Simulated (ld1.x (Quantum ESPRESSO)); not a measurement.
# Pseudopotential generation for Tl: PAW, PBE

Do these settings give a usable potential? It is generated, then checked for transferability, scattering, ghosts and hardness.

Program: ld1.x (Quantum ESPRESSO) 7.5. Reference atom: PBE, scalar-relativistic, spherical and spin-unpolarised. All values are calculated.

### 1 Starting point

The settings as typed:

```json
{"element": "thallium (Tl, Z = 81)", "type": "PAW", "frozen core": "[Kr] 4d10 4f14", "valence charge": "21", "reference configuration": "5s2 5p6 5d10 6s2 6p1", "partial waves": "5s (bound): rcut 1.10, rcutus 1.20 bohr; 6s (bound): rcut 1.10, rcutus 1.20 bohr; 5p (bound): rcut 1.30, rcutus 1.65 bohr; 6p (bound): rcut 1.30, rcutus 1.65 bohr; 5d (bound): rcut 1.10, rcutus 1.45 bohr; 5d channel at 0.15 Ry: rcut 1.10, rcutus 1.45 bohr; 5f channel at 0.35 Ry: rcut 1.10, rcutus 1.30 bohr", "local potential": "all-electron potential smoothed inside 1.60 bohr (lloc = -1)", "core correction": "a·sin(br)/r model core inside 1.05 bohr", "augmentation charge": "BESSEL, radius 1.00 bohr"}
```

### 2 Generating the potential

Tl.in reads:

```
 &input
   title='Tl', zed=81., rel=1, dft='PBE', iswitch=3,
   config='[Xe] 4f14 5d10 5f-2 6s2 6p1',
   nld=4, rlderiv=1.80, eminld=-12.0, emaxld=5.0, deld=0.04
 /
 &inputp
   pseudotype=3, lpaw=.true., tm=.true., lloc=-1, rcloc=1.60,
   nlcc=.true., rcore=1.05,
   which_augfun='BESSEL', rmatch_augfun=1.00,
   file_pseudopw='Tl.UPF', file_wfcaegen='ae.wfc', file_wfcncgen='nc.wfc', file_beta='beta', file_chi='chi', file_wfcusgen='us.wfc'
 /
7
5S  1  0   2.00   0.00  1.10  1.20  0.0
6S  2  0   2.00   0.00  1.10  1.20  0.0
5P  2  1   6.00   0.00  1.30  1.65  0.0
6P  3  1   1.00   0.00  1.30  1.65  0.0
5D  3  2  10.00   0.00  1.10  1.45  0.0
5D  3  2   0.00   0.15  1.10  1.45  0.0
5F  4  3  -2.00   0.35  1.10  1.30  0.0
 &test
   configts(1)='5s2 5p6 5d10 6s2 6p1'
 /
```

On the command line:

```
$ ld1.x < Tl.in > Tl.out
```

Output in Tl.out (without the banner and most projector matrices):

```text
     Program LD1 v.7.5

     !!!!!!!!!!!!!!!!!!! WARNING !!!!!!!!!!!!!!!!!!!!!!!
     Message from routine ld1_readin:
     US requires at least two energies per channel 5F
     !!!!!!!!!!!!!!!!!!!!!!!!!!!!!!!!!!!!!!!!!!!!!!!!!!!
     --------------------------- All-electron run ----------------------------

     Tl
     scalar relativistic calculation

     atomic number is 81.00
     dft =PBE   lsd =0 sic =0 latt =0  beta=0.20 tr2=1.0E-14
     Exchange-correlation= PBE
                           (   1   4   3   4   0   0   0)
     mesh =1281 r(mesh) = 100.03807 a.u. xmin = -7.00 dx = 0.01250
     1 Ry =  13.60569312 eV, c = 137.03599908

     n l     nl                  e(Ry)          e(Ha)          e(eV)
     1 0     1S 1( 2.00)     -6294.3326     -3147.1663    -85638.7575
     2 0     2S 1( 2.00)     -1120.6766      -560.3383    -15247.5817
     2 1     2P 1( 6.00)      -963.6756      -481.8378    -13111.4741
     3 0     3S 1( 2.00)      -267.4966      -133.7483     -3639.4772
     3 1     3P 1( 6.00)      -222.3208      -111.1604     -3024.8283
     4 0     4S 1( 2.00)       -59.7044       -29.8522      -812.3193
     4 1     4P 1( 6.00)       -44.9000       -22.4500      -610.8951
     3 2     3D 1(10.00)      -175.5770       -87.7885     -2388.8473
     5 0     5S 1( 2.00)        -9.6283        -4.8142      -131.0001
     5 1     5P 1( 6.00)        -5.5930        -2.7965       -76.0966
     4 2     4D 1(10.00)       -27.5636       -13.7818      -375.0225
     4 3     4F 1(14.00)        -8.3807        -4.1904      -114.0254
     5 2     5D 1(10.00)        -1.1382        -0.5691       -15.4857
     6 0     6S 1( 2.00)        -0.7016        -0.3508        -9.5458
     6 1     6P 1( 1.00)        -0.1742        -0.0871        -2.3703

     final scf error:  7.8E-15 reached in  26 iterations

     Etot =  -40491.900530 Ry,  -20245.950265 Ha, -550920.372580 eV

     Ekin =   45624.297902 Ry,   22812.148951 Ha,  620750.196201 eV
     Encl = -101000.877865 Ry,  -50500.438932 Ha,-1374186.949381 eV
     Eh   =   15641.308833 Ry,    7820.654417 Ha,  212810.848030 eV
     Exc  =    -756.629401 Ry,    -378.314700 Ha,  -10294.467431 eV

     normalization and overlap integrals

     s(1S/1S) =  1.000000  <r> =   0.0163  <r2> =    0.0004  r(max) =   0.0100
     s(2S/2S) =  1.000000  <r> =   0.0687  <r2> =    0.0056  r(max) =   0.0582
     s(2P/2P) =  1.000000  <r> =   0.0623  <r2> =    0.0048  r(max) =   0.0482
     s(3S/3S) =  1.000000  <r> =   0.1775  <r2> =    0.0361  r(max) =   0.1642
     s(3P/3P) =  1.000000  <r> =   0.1793  <r2> =    0.0373  r(max) =   0.1642
     s(4S/4S) =  1.000000  <r> =   0.3916  <r2> =    0.1730  r(max) =   0.3699
     s(4P/4P) =  1.000000  <r> =   0.4176  <r2> =    0.1981  r(max) =   0.3889
     s(3D/3D) =  1.000000  <r> =   0.1624  <r2> =    0.0309  r(max) =   0.1327
     s(5S/5S) =  1.000000  <r> =   0.8770  <r2> =    0.8622  r(max) =   0.8030
     s(5P/5P) =  1.000000  <r> =   1.0076  <r2> =    1.1466  r(max) =   0.9099
     s(4D/4D) =  1.000000  <r> =   0.4398  <r2> =    0.2233  r(max) =   0.3938
     s(4F/4F) =  1.000000  <r> =   0.4677  <r2> =    0.2629  r(max) =   0.3563
     s(5D/5D) =  1.000000  <r> =   1.3903  <r2> =    2.2762  r(max) =   1.1113
     s(6S/6S) =  1.000000  <r> =   2.4783  <r2> =    7.0215  r(max) =   2.0762
     s(6P/6P) =  1.000000  <r> =   3.8559  <r2> =   17.6756  r(max) =   2.9097

     ------------------------ End of All-electron run ------------------------

     --------------------- Generating PAW atomic setup --------------------

      Generating local potential from pseudized AE potential:
      Matching radius rcloc =   1.6000

      Local pseudo, rcloc= 1.617 Estimated cut-off energy=     9.71 Ry

      Computing core charge for nlcc:

       r > 1.06 : true rho core
       r < 1.06 : rho core = a sin(br)/r    a=   4.47  b=   2.64

      Integrated core pseudo-charge :   2.15
      Wfc-us  5S rcutus= 1.198  Estimated cut-off energy=    37.09 Ry
      Wfc-us  6S rcutus= 1.198  Estimated cut-off energy=    69.22 Ry
      Wfc-us  5P rcutus= 1.658  Estimated cut-off energy=    31.64 Ry
      Wfc-us  6P rcutus= 1.658  Estimated cut-off energy=    58.58 Ry
      Wfc-us  5D rcutus= 1.463  Estimated cut-off energy=    53.79 Ry
      Wfc-us  5D rcutus= 1.463  Estimated cut-off energy=    58.21 Ry
      Wfc-us  5F rcutus= 1.291  Estimated cut-off energy=    85.69 Ry

     Required augmentation: BESSEL   radius:    1.000000
     Suggested rho cutoff for augmentation: 152.89 Ry

     Estimated PAW energy =-1062.562811 Ryd

     The PAW screened D coefficients
    13.29094     4.24233     0.00000     0.00000     0.00000     0.00000
     0.00000
     4.24233     1.35731     0.00000     0.00000     0.00000     0.00000
     0.00000
     0.00000     0.00000    -0.89257     1.20311     0.00000     0.00000
     0.00000
     0.00000     0.00000     1.20311     0.34781     0.00000     0.00000
     0.00000
     0.00000     0.00000     0.00000     0.00000    -0.44027    -0.30067
     0.00000
     0.00000     0.00000     0.00000     0.00000    -0.30067    -0.20068
     0.00000
     0.00000     0.00000     0.00000     0.00000     0.00000     0.00000
    -0.03982

     The PAW descreened D coefficients (US)
    -3.65175    -1.11788     0.00000     0.00000     0.00000     0.00000
     0.00000
    -1.11788    -0.39939     0.00000     0.00000     0.00000     0.00000
     0.00000
     0.00000     0.00000     1.89811    -2.22347     0.00000     0.00000
     0.00000
     0.00000     0.00000    -2.22347    -2.34205     0.00000     0.00000
     0.00000
     0.00000     0.00000     0.00000     0.00000    -0.69574    -0.40342
     0.00000
     0.00000     0.00000     0.00000     0.00000    -0.40342    -0.22329
     0.00000
     0.00000     0.00000     0.00000     0.00000     0.00000     0.00000
     0.39059

     ------------------- End of pseudopotential generation -------------------

     [... the all-electron block is printed once more ...]


     Computing logarithmic derivative in   1.79826
     Computing logarithmic derivative in   1.79826
     Computing the partial wave expansion
     R is outside the sphere for l=    0 j= 0.00
     R is outside the sphere for l=    0 j= 0.00
     R is outside the sphere for l=    1 j= 0.00
     R is outside the sphere for l=    1 j= 0.00
     R is outside the sphere for l=    2 j= 0.00
     R is outside the sphere for l=    2 j= 0.00
     R is outside the sphere for l=    3 j= 0.00

     ---------------------- Testing the pseudopotential ----------------------

     Tl
     scalar relativistic calculation

     atomic number is 81.00   valence charge is 21.00
     dft = SLA  PW   PBX  PBC   lsd =0 sic =0 latt =0  beta=0.20 tr2=1.0E-14
     mesh =1281 r(mesh) = 100.03807 xmin = -7.00 dx = 0.01250

     n l     nl             e AE (Ry)        e PS (Ry)    De AE-PS (Ry)
     1 0     5S   1( 2.00)       -9.62833       -9.62759       -0.00075
     2 1     5P   1( 6.00)       -5.59299       -5.59266       -0.00034
     3 2     5D   1(10.00)       -1.13818       -1.13804       -0.00013
     2 0     6S   1( 2.00)       -0.70160       -0.70160       -0.00000
     3 1     6P   1( 1.00)       -0.17421       -0.17421        0.00000

     eps = 4.3E-15  iter = 29

     Etot =  -40491.900530 Ry,  -20245.950265 Ha, -550920.372580 eV
     Etotps = -1062.562955 Ry,    -531.281477 Ha,  -14456.905487 eV

     Ekin =     568.083208 Ry,     284.041604 Ha,    7729.165790 eV
     Encl =   -1164.688070 Ry,    -582.344035 Ha,  -15846.388458 eV
     Ehrt =     290.677752 Ry,     145.338876 Ha,    3954.872288 eV
     Ecxc =    -756.635845 Ry,    -378.317922 Ha,  -10294.555107 eV
     (Ecc =      -2.691211 Ry,      -1.345605 Ha,     -36.615789 eV)

     ---------------------- End of pseudopotential test ----------------------
```

Wall time 3.7 s (1 thread of Neoverse-V1, shared host). This counts the later configuration tests of the new file too.

All-electron and pseudo partial waves u(r) = r·R(r), from the program's wave files:

```
r (bohr)    5d AE   5d PS
   0.082   0.2946  0.0020
   0.165   0.1145  0.0155
   0.248  -0.3031  0.0503
   0.330  -0.4677  0.1112
   0.413  -0.3688  0.2007
   0.495  -0.1320  0.3125
   0.578   0.1441  0.4411
   0.660   0.3952  0.5725
   0.742   0.5999  0.6966
   0.825   0.7534  0.8041
   0.908   0.8565  0.8854
   0.990   0.9161  0.9362
   1.072   0.9423  0.9579
   1.155   0.9431  0.9542
   1.238   0.9249  0.9311
   1.320   0.8941  0.8963
   1.402   0.8548  0.8550
   1.485   0.8098  0.8098
   1.568   0.7619  0.7619
   1.650   0.7138  0.7138
   1.733   0.6653  0.6653
   1.815   0.6187  0.6187
   1.898   0.5732  0.5732
   1.980   0.5305  0.5305
   2.062   0.4901  0.4901
   2.145   0.4516  0.4516
```

(Continued in part 2 of 2.)
